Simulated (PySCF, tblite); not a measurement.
# C₆H₇BS: geometry, infrared bands and NMR shifts

Wanted: the infrared bands and NMR shifts of C₆H₇BS (`C#CB(C#CC)SC`), by calculation.

Programs: tblite 0.8.0 and PySCF 2.14.0, with density-fitted response routines of our own. Each step states its level of theory. These are calculated values for one molecule in the gas phase, unless marked as measured. Atoms count from 0, in the outputs and in this text.

### 1 The molecule as given

15 atoms, charge 0, multiplicity 1; geometry from: force field or distance geometry start.

Bonds of the start (Å): C0–C1 1.21, C1–B2 1.53, B2–C3 1.53, C3–C4 1.21, C4–C5 1.47, B2–S6 1.88, S6–C7 1.83, C0–H8 1.06, C5–H9 1.11, C5–H10 1.11, C5–H11 1.11, C7–H12 1.12, C7–H13 1.10, C7–H14 1.10.

### 2 Relaxing the molecule with GFN2-xTB

Job settings and geometry (Å):

```
{"job": {"kind": "relax", "xc": "GFN2-xTB", "basis": "xTB"}, "charge": 0, "multiplicity": 1}
C      0.031500     2.979500     1.640000
C      0.108700     2.110900     0.808300
B      0.239700     0.988000    -0.225300
C     -0.815600    -0.121800    -0.283700
C     -1.636000    -1.013300    -0.304500
C     -2.635000    -2.083600    -0.359200
S      1.660600     1.002200    -1.463400
C      2.766600     0.019900    -0.390600
H     -0.051600     3.748200     2.364500
H     -3.276400    -2.030300     0.550800
H     -3.260500    -1.969200    -1.265800
H     -2.118600    -3.068300    -0.384200
H      2.304700    -0.977500    -0.180100
H      2.952700     0.547500     0.558200
H      3.724800    -0.124400    -0.914400
```

Command:

```console
OMP_NUM_THREADS=1 python probes_run.py task.json out
```

The driver reads the jobs from task.json and runs them one after another.

What it wrote:

```text
step      E/eV     max force
  0    -564.70102    0.912
  1    -564.73711    1.695
  2    -564.77890    0.622
  3    -564.79042    0.421
  4    -564.79279    0.826
  5    -564.80008    0.183
  6    -564.80238    0.159
  7    -564.80571    0.191
  8    -564.80705    0.130
  9    -564.80816    0.093
 10    -564.80874    0.056
 11    -564.80900    0.037
 12    -564.80909    0.029
 13    -564.80918    0.035
 14    -564.80929    0.031
 15    -564.80939    0.033
 16    -564.80946    0.020
 17    -564.80950    0.027
 18    -564.80958    0.038
 19    -564.80971    0.050
 20    -564.80993    0.055
 21    -564.81020    0.049
 22    -564.81049    0.048
 23    -564.81087    0.054
 24    -564.81142    0.085
 25    -564.81220    0.099
 26    -564.81303    0.088
 27    -564.81371    0.069
 28    -564.81428    0.076
 29    -564.81510    0.099
 30    -564.81645    0.121
 31    -564.81819    0.139
 32    -564.81995    0.125
 33    -564.82193    0.212
 34    -564.82192    0.346
 35    -564.82577    0.142
 36    -564.82824    0.148
 37    -564.83374    0.110
 38    -564.83609    0.139
 39    -564.84009    0.252
 40    -564.84418    0.286
 41    -564.85249    0.140
 42    -564.85515    0.161
 43    -564.85798    0.230
 44    -564.86227    0.291
 45    -564.86879    0.316
 46    -564.88246    0.336
 47    -564.88925    0.337
 48    -564.90057    0.417
 49    -564.91395    0.611
 50    -564.93395    0.822
 51    -564.95807    0.849
 52    -564.98082    0.494
 53    -564.99476    0.339
 54    -565.00531    0.314
 55    -565.02432    0.362
 56    -565.03537    0.415
 57    -565.04318    0.295
 58    -565.04991    0.270
 59    -565.06303    0.468
 60    -565.07268    0.617
 61    -565.08972    0.503
 62    -565.09921    0.464
 63    -565.11697    0.554
 64    -565.12601    0.451
 65    -565.13531    0.315
 66    -565.14665    0.328
 67    -565.15549    0.259
 68    -565.16349    0.234
 69    -565.16978    0.317
 70    -565.17816    0.305
 71    -565.19241    0.405
 72    -565.20826    0.398
 73    -565.21368    0.540
 74    -565.23436    0.499
 75    -565.24430    0.368
 76    -565.26392    0.338
 77    -565.28291    0.432
 78    -565.29088    0.432
 79    -565.29939    0.256
 80    -565.30733    0.372
 81    -565.31784    0.498
 82    -565.32568    0.399
 83    -565.33007    0.176
 84    -565.33454    0.278
 85    -565.33682    0.213
 86    -565.34048    0.280
 87    -565.34405    0.155
 88    -565.34643    0.122
 89    -565.34847    0.146
 90    -565.35015    0.114
 91    -565.35104    0.076
 92    -565.35164    0.053
 93    -565.35212    0.053
 94    -565.35262    0.065
 95    -565.35318    0.081
 96    -565.35384    0.081
 97    -565.35452    0.064
 98    -565.35510    0.059
 99    -565.35556    0.073
100    -565.35596    0.089
101    -565.35642    0.086
102    -565.35698    0.081
103    -565.35751    0.058
104    -565.35791    0.048
105    -565.35821    0.053
106    -565.35857    0.057
107    -565.35903    0.048
108    -565.35955    0.070
109    -565.36005    0.064
110    -565.36054    0.051
111    -565.36102    0.048
112    -565.36183    0.057
113    -565.36253    0.049
114    -565.36288    0.071
115    -565.36305    0.035
116    -565.36316    0.024
117    -565.36333    0.024
118    -565.36350    0.030
119    -565.36369    0.026
120    -565.36382    0.029
121    -565.36392    0.039
122    -565.36401    0.044
123    -565.36413    0.040
124    -565.36426    0.024
125    -565.36434    0.024
126    -565.36438    0.021
127    -565.36443    0.030
128    -565.36450    0.043
129    -565.36462    0.055
130    -565.36476    0.054
131    -565.36489    0.043
132    -565.36497    0.027
133    -565.36505    0.020
134    -565.36513    0.018
135    -565.36522    0.036
136    -565.36528    0.032
137    -565.36532    0.018
138    -565.36535    0.013
139    -565.36538    0.018
140    -565.36544    0.033
141    -565.36551    0.039
142    -565.36565    0.039
143    -565.36588    0.051
144    -565.36624    0.065
145    -565.36678    0.070
146    -565.36726    0.121
147    -565.36648    0.205
148    -565.36878    0.059
149    -565.36920    0.052
150    -565.36959    0.036
151    -565.36969    0.061
152    -565.36983    0.041
153    -565.36996    0.034
154    -565.37012    0.022
155    -565.37030    0.032
156    -565.37038    0.022
157    -565.37045    0.041
158    -565.37050    0.022
159    -565.37054    0.018
160    -565.37063    0.025
161    -565.37068    0.020
162    -565.37074    0.015
163    -565.37075    0.004
```

Step by step: (not every step is listed)

```
step  energy from step 0 (eV)  largest force (eV/Å)
   0                   0.0000                0.9120
   1                  -0.0361                1.6947
   2                  -0.0779                0.6225
   3                  -0.0894                0.4212
   4                  -0.0918                0.8263
   5                  -0.0991                0.1828
   6                  -0.1014                0.1594
   7                  -0.1047                0.1907
   8                  -0.1060                0.1303
  23                  -0.1099                0.0536
  38                  -0.1351                0.1391
  53                  -0.2937                0.3388
  68                  -0.4625                0.2341
  83                  -0.6291                0.1759
  98                  -0.6541                0.0592
 113                  -0.6615                0.0492
 128                  -0.6635                0.0433
 143                  -0.6649                0.0513
 158                  -0.6695                0.0218
 159                  -0.6695                0.0177
 160                  -0.6696                0.0253
 161                  -0.6697                0.0198
 162                  -0.6697                0.0151
 163                  -0.6697                0.0044
```

Close pairs (by a distance rule), those that changed most:

| bond | before (Å) | after (Å) | change (Å) |
| --- | --- | --- | --- |
| B2–S6 | 1.885 | 1.790 | -0.095 |
| C7–H12 | 1.119 | 1.085 | -0.034 |
| B2–C3 | 1.533 | 1.502 | -0.031 |
| C5–H9 | 1.115 | 1.090 | -0.024 |
| C1–B2 | 1.532 | 1.509 | -0.023 |
| C5–H11 | 1.112 | 1.090 | -0.022 |
| C4–C5 | 1.465 | 1.443 | -0.022 |
| C5–H10 | 1.107 | 1.090 | -0.017 |

The final coordinates are the input of the step that follows.

### 3 Infrared spectrum with GFN2-xTB

Job settings and geometry (Å):

```
{"job": {"kind": "ir", "xc": "GFN2-xTB", "basis": "xTB"}, "charge": 0, "multiplicity": 1}
C      0.496917     2.300261     1.632608
C      0.405180     1.336527     0.915674
B      0.341677     0.135882     0.003357
C     -0.934279    -0.636089    -0.174061
C     -1.960637    -1.256774    -0.316402
C     -3.187138    -1.998099    -0.488980
S      1.798738    -0.392766    -0.891518
C      3.062052     0.816975    -0.365709
H      0.554977     3.139591     2.263785
H     -3.869979    -1.797977     0.336989
H     -3.665846    -1.701789    -1.422681
H     -2.975232    -3.066751    -0.528167
H      3.206339     0.749845     0.707930
H      2.742840     1.818238    -0.637152
H      3.979976     0.560916    -0.884929
```

What it wrote:

```text
mode    cm-1     km/mol
  1      -1.4      0.10
  2      63.5      1.57
  3      69.2      4.39
  4      83.4      0.08
  5     109.6      0.68
  6     124.8      0.11
  7     219.1      1.17
  8     229.4      0.57
  9     266.4      1.72
 10     341.9      0.60
 11     349.8      1.64
 12     420.8      0.18
 13     483.0      5.88
 14     485.6     39.25
 15     659.8      8.65
 16     685.0     28.02
 17     724.3     11.53
 18     882.9    171.61
 19     941.1      0.93
 20     959.0     15.27
 21    1007.7      8.62
 22    1018.3     36.42
 23    1039.4     36.82
 24    1250.4     39.38
 25    1321.2      4.04
 26    1384.1      0.55
 27    1448.7      5.14
 28    1449.0      5.80
 29    1450.4      6.89
 30    1452.5      5.29
 31    2199.1     31.90
 32    2315.2    284.34
 33    2997.6     19.06
 34    2998.9     20.63
 35    3006.1     31.80
 36    3039.4      3.57
 37    3044.1      7.99
 38    3057.7      4.90
 39    3362.5      1.65
```

The strongest bands and the atoms that carry them (share of the mass-weighted mode):

```
cm⁻¹  km/mol                                atoms
 486    39.2            B2 61 %, C1 19 %, C3 15 %
 883   171.6                     B2 57 %, C5 22 %
1018    36.4  H11 27 %, H9 23 %, C5 16 %, B2 13 %
1039    36.8            B2 45 %, H9 15 %, C5 11 %
1250    39.4            B2 45 %, C3 19 %, C4 18 %
2199    31.9                     C1 57 %, C0 34 %
2315   284.3                     C4 52 %, C3 46 %
3006    31.8          H11 39 %, H10 31 %, H9 28 %
```

### 4 Shielding tensors: PBE0/pcSseg-1

Same as in step 3 but for these lines:

```diff
@@ -1,2 +1,2 @@
-{"job": {"kind": "ir", "xc": "GFN2-xTB", "basis": "xTB"}, "charge": 0, "multiplicity": 1}
+{"job": {"kind": "nmr", "xc": "PBE0", "basis": "pcSseg-1"}, "charge": 0, "multiplicity": 1}
 C      0.496917     2.300261     1.632608
```

Level: GIAO PBE0/pcSseg-1 NMR shielding, non-relativistic, gas phase.

What it wrote:

```text
coarse grid: 13568 points
cycle   1  E = -655.1975679111  dE =  9.765e-01  |g| = 4.603e-01  |ddm| = 3.945e+00
cycle   2  E = -655.1652487842  dE =  3.232e-02  |g| = 5.765e-01  |ddm| = 1.167e+00
cycle   3  E = -655.2397914747  dE = -7.454e-02  |g| = 2.575e-01  |ddm| = 6.441e-01
cycle   4  E = -655.2564872328  dE = -1.670e-02  |g| = 2.892e-02  |ddm| = 1.927e-01
cycle   5  E = -655.2566800430  dE = -1.928e-04  |g| = 1.290e-02  |ddm| = 4.822e-02
cycle   6  E = -655.2567276030  dE = -4.756e-05  |g| = 2.850e-03  |ddm| = 1.795e-02
cycle   7  E = -655.2567289975  dE = -1.394e-06  |g| = 1.432e-03  |ddm| = 3.508e-03
final grid: 127808 points
cycle   8  E = -655.3075608526  dE = -2.891e-05  |g| = 8.827e-03  |ddm| = 4.502e-02
cycle   9  E = -655.3075403229  dE =  2.053e-05  |g| = 1.246e-02  |ddm| = 1.916e-02
cycle  10  E = -655.3075796619  dE = -3.934e-05  |g| = 2.479e-03  |ddm| = 1.193e-02
cycle  11  E = -655.3075811474  dE = -1.486e-06  |g| = 3.811e-04  |ddm| = 1.835e-03
cycle  12  E = -655.3075811831  dE = -3.563e-08  |g| = 1.480e-04  |ddm| = 5.436e-04
cycle  13  E = -655.3075811865  dE = -3.417e-09  |g| = 8.902e-05  |ddm| = 1.608e-04
cycle  14  E = -655.3075811886  dE = -2.106e-09  |g| = 1.622e-05  |ddm| = 7.873e-05
cycle  15  E = -655.3075811886  dE = -5.934e-11  |g| = 3.223e-06  |ddm| = 1.416e-05
converged SCF energy = -655.3075811886

GIAO shielding tensors (ppm)
atom      isotropic    diamagn.    paramagn.     s11        s22        s33       span
  0 C       67.104     262.042    -194.939     15.861     18.986    166.463    150.602
  1 C       94.039     257.265    -163.226     -6.155     -5.230    293.503    299.658
  2 B       58.868     198.292    -139.424     -1.751     58.314    120.041    121.792
  3 C       93.676     256.248    -162.573     -1.954      8.769    274.212    276.166
  4 C       57.223     276.337    -219.114    -11.693     -1.818    185.180    196.873
  5 C      179.796     252.111     -72.315    172.393    173.080    193.915     21.522
  6 S      387.613    1058.566    -670.953     27.138    521.341    614.361    587.223
  7 C      166.232     249.979     -83.747    155.252    160.693    182.750     27.498
  8 H       27.960      33.864      -5.903     24.422     25.374     34.085      9.663
  9 H       29.419      27.989       1.431     24.353     27.874     36.031     11.678
 10 H       29.420      27.792       1.628     24.738     27.673     35.849     11.111
 11 H       29.433      27.682       1.751     24.476     27.855     35.968     11.491
 12 H       29.139      29.395      -0.256     24.754     27.400     35.264     10.510
 13 H       29.119      29.433      -0.314     24.716     27.475     35.167     10.451
 14 H       29.598      27.743       1.855     24.288     27.146     37.359     13.071
```

Run time: 11 s. Hardware: 1 thread of AMD EPYC 9R45, shared host; peak memory 0.8 GiB.

Shifts follow as δ = σ(reference) − σ, with reference shieldings (ppm) from runs at the same level and on the same kind of geometry: ¹H TMS 31.72, ¹³C TMS 186.9, ¹¹B BF3·OEt2 100.1, ³³S CS2 504. The references are single molecules in the gas phase. Atoms listed in one row are averaged.

```csv
atoms,environment,σ (ppm),δ (ppm),δ scaled to CDCl3
C4,alkyne carbon,57.2,129.7,124.7
C0,terminal alkyne carbon,67.1,119.8,115.0
C3,alkyne carbon,93.7,93.2,89.1
C1,alkyne carbon,94.0,92.9,88.7
C7,methyl carbon bonded to S,166.2,20.7,13.9
C5,propargylic methyl carbon,179.8,7.1,5.0
H8,hydrogen on a terminal alkyne carbon,27.96,3.76,3.65
"H12, H13, H14",hydrogen on a methyl carbon bonded to S,29.29,2.43,2.40
"H9, H10, H11",hydrogen on a propargylic methyl carbon,29.42,2.29,2.27
B2,"boron bonded to 2 C, S",58.9,41.2,–
S6,"sulfur bonded to C, B",388,116,–
```

The scaled column applies a straight-line fit of computed shieldings to shifts measured in CDCl3, with any fitted terms for Cl, Br or S neighbours (root-mean-square error 0.16 ppm for H, 1.9 ppm for C).

Charges from the same density, by scheme (e):

```
atoms  Mulliken    IAO  Hirshfeld  ESP fit
   C0     -0.23  -0.19      -0.07    -0.39
   C1     -0.07  -0.12      -0.11    -0.07
   B2      0.49   0.01       0.11     0.56
   C3     -0.23  -0.17      -0.15    -0.71
   C4     -0.26   0.02      -0.01     0.43
   C5     -0.16  -0.44      -0.09    -0.59
   S6     -0.16   0.15       0.01    -0.19
   C7     -0.38  -0.50      -0.12    -0.33
```

Mayer bond orders: C0–C1 2.50, C1–B2 1.03, B2–C3 1.07, C3–C4 2.58, C4–C5 1.18, B2–S6 1.16, S6–C7 1.00.

### 5 Outcome

| quantity | value |
| --- | --- |
| strongest single infrared mode (GFN2-xTB) | 2315 cm⁻¹, 284 km/mol |
| zero-point energy (GFN2-xTB) | 67.1 kcal/mol |
| ¹³C shifts against TMS (PBE0/pcSseg-1) | 129.7, 119.8, 93.2, 92.9, 20.7, 7.1 ppm |
| ¹H shifts against TMS (PBE0/pcSseg-1) | 3.76, 2.43, 2.29 ppm |
| ¹¹B shifts against BF3·OEt2 (PBE0/pcSseg-1) | 41.2 ppm |
| ³³S shifts against CS2 (PBE0/pcSseg-1) | 116 ppm |

What this shows: Relaxing lowered the energy by 0.670 eV in 163 steps; the bonded pair that moved most is B2–S6, from 1.885 to 1.790 Å. The lowest mode is slightly imaginary (1i cm⁻¹), a soft motion within the noise of the Hessian, so the minimum is not strictly shown. The strongest single mode, at 2315 cm⁻¹, moves mainly C4 and C3. GFN2-xTB is a fitted tight-binding method: band positions and strengths are rough. Its intensities can rank the bands wrongly. At PBE0/pcSseg-1: Shielding is most anisotropic at S6 (span 587 ppm, paramagnetic term -671 ppm).
